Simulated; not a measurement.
# CH₈Ge (built from SMILES C.[GeH4]): search for a transition state

Wanted: the transition state of a four-centre ligand exchange (form Ge1–C7, H2–H6 and break Ge1–H2, H6–C7). The guess is relaxed with those distances held, a saddle search follows, and vibrations and two downhill relaxations check it.

The runs use an electronic-structure code, Gaussian basis; PBE0-D4, def2-SVP first, then def2-TZVP.

152 further runs of the same task are left out: 152 set aside as unsound or not needed.

## (1) Where the work starts

The guess: 10 atoms, charge 0, spin multiplicity 1.

Atoms are counted from 1 here; the program's logs count them from 0.

Bond lengths: Ge1–H3 1.487 Å, Ge1–H4 1.487 Å, Ge1–H5 1.560 Å, Ge1–H6 1.758 Å, Ge1–C7 2.300 Å, H6–C7 1.313 Å, C7–H8 1.090 Å, C7–H9 1.089 Å, C7–H10 1.090 Å. Angles: H3–Ge1–H4 123.2°, H3–Ge1–H5 106.2°, H3–Ge1–H6 97.7°, H3–Ge1–C7 111.7°, H4–Ge1–H5 106.2°, H4–Ge1–H6 97.6°, H4–Ge1–C7 111.6°, H5–Ge1–H6 127.8°, H5–Ge1–C7 93.2°, H6–Ge1–C7 34.6°, Ge1–H6–C7 95.9°, Ge1–C7–H6 49.5°, Ge1–C7–H8 119.2°, Ge1–C7–H9 91.2°, Ge1–C7–H10 120.4°, H6–C7–H8 96.2°, H6–C7–H9 140.7°, H6–C7–H10 95.3° and more.

As a file:

```
Ge   -0.8441    0.4016   -0.6465
H     1.0478    1.4160   -0.7816
H    -0.5022    0.1422   -2.0702
H    -1.2242    1.7439   -0.1317
H    -2.0324   -0.5492   -0.3040
H     0.7906    0.3592   -0.0009
C     0.5995   -0.6767    0.7832
H     1.4008   -1.2876    0.3683
H    -0.1846   -1.3660    1.0931
H     0.9489   -0.1834    1.6902
```

Distances that are to change: Ge1–C7 2.30 Å, H2–H6 1.34 Å, Ge1–H2 2.15 Å, H6–C7 1.31 Å.

## (2) Relaxing the guess with the reacting distances held

File hold/in.yaml:

```yaml
crystal:
  periodic: [false, false, false]
  atoms:
    - {symbol: Ge, position_ang: [-0.844100, 0.401600, -0.646500]}
    - {symbol: H, position_ang: [1.047800, 1.416000, -0.781600]}
    - {symbol: H, position_ang: [-0.502200, 0.142200, -2.070200]}
    - {symbol: H, position_ang: [-1.224200, 1.743900, -0.131700]}
    - {symbol: H, position_ang: [-2.032400, -0.549200, -0.304000]}
    - {symbol: H, position_ang: [0.790600, 0.359200, -0.000900]}
    - {symbol: C, position_ang: [0.599500, -0.676700, 0.783200]}
    - {symbol: H, position_ang: [1.400800, -1.287600, 0.368300]}
    - {symbol: H, position_ang: [-0.184600, -1.366000, 1.093100]}
    - {symbol: H, position_ang: [0.948900, -0.183400, 1.690200]}
basis:
  gaussian: {orbitals: def2-SVP}
hamiltonian: {xc: pbe0, dispersion: d4}
relax: {f_tol: 0.04, max_steps: 150, escape_saddle: false, constraints: [{distance: [0, 6]}, {distance: [1, 5]}, {distance: [0, 1]}, {distance: [5, 6]}]}
```

On the command line:

```
> dft run in.yaml --threads 2 --pin off --events-out ev --progress --plain --max-ram 4352MiB
```

Further steps of the session: A starting Hessian; Saddle search in the small basis; Saddle search in triple zeta; Checking the order of the point; Relaxing after a step of 0.30 Å one way along the mode; Relaxing after a step of 0.30 Å the other way along the mode.

What does the calculation give? Wanted: imaginary mode; barrier from the start side; barrier from the end side; energy of the step; pairs that change; zero-point energy at the saddle.

**Answer**, as computed:

| quantity | value |
| --- | --- |
| imaginary mode | 1872i cm⁻¹ |
| barrier from the start side | 359.0 kJ/mol |
| barrier from the end side | 317.0 kJ/mol |
| energy of the step | +42.0 kJ/mol |
| pairs that change | Ge1–C7 formed, H2–H6 formed, Ge1–H2 broken, H6–C7 broken |
| zero-point energy at the saddle | 1.949 eV |

**Reading.** One imaginary mode, 1872i cm⁻¹, makes this a first-order saddle. The two relaxations end on the structures that were planned. At PBE0-D4/def2-TZVP the electronic barrier is 359.0 kJ/mol, about 145 kT at 298 K, and the step runs 42.0 kJ/mol uphill. The barrier is thin enough for tunnelling; the leading (Wigner) term alone is a factor of 4.4 at 298 K. Lower complexes than these ends may exist.

Run times: 160 of the runs behind this (inputs of 2 to 10 atoms) took 0.1 to 88 s of wall time each (median 1.9 s), on 2 threads of Arm Neoverse V1. Among them: PBE0-D4/def2-TZVP relaxation (4 runs, 2 to 8 atoms), 0.15 to 4.5 s each; PBE0-D4/def2-SVP (5 runs, 10 atoms), 1.1 to 71 s each; PBE0-D4/def2-TZVP vibrational analysis (7 runs, 2 to 10 atoms), 0.25 to 88 s each; PBE0-D4/def2-TZVP (2 runs, 10 atoms), 59 to 65 s each. This isn't a like-for-like benchmark. The hosts were shared, and the program was a development build.
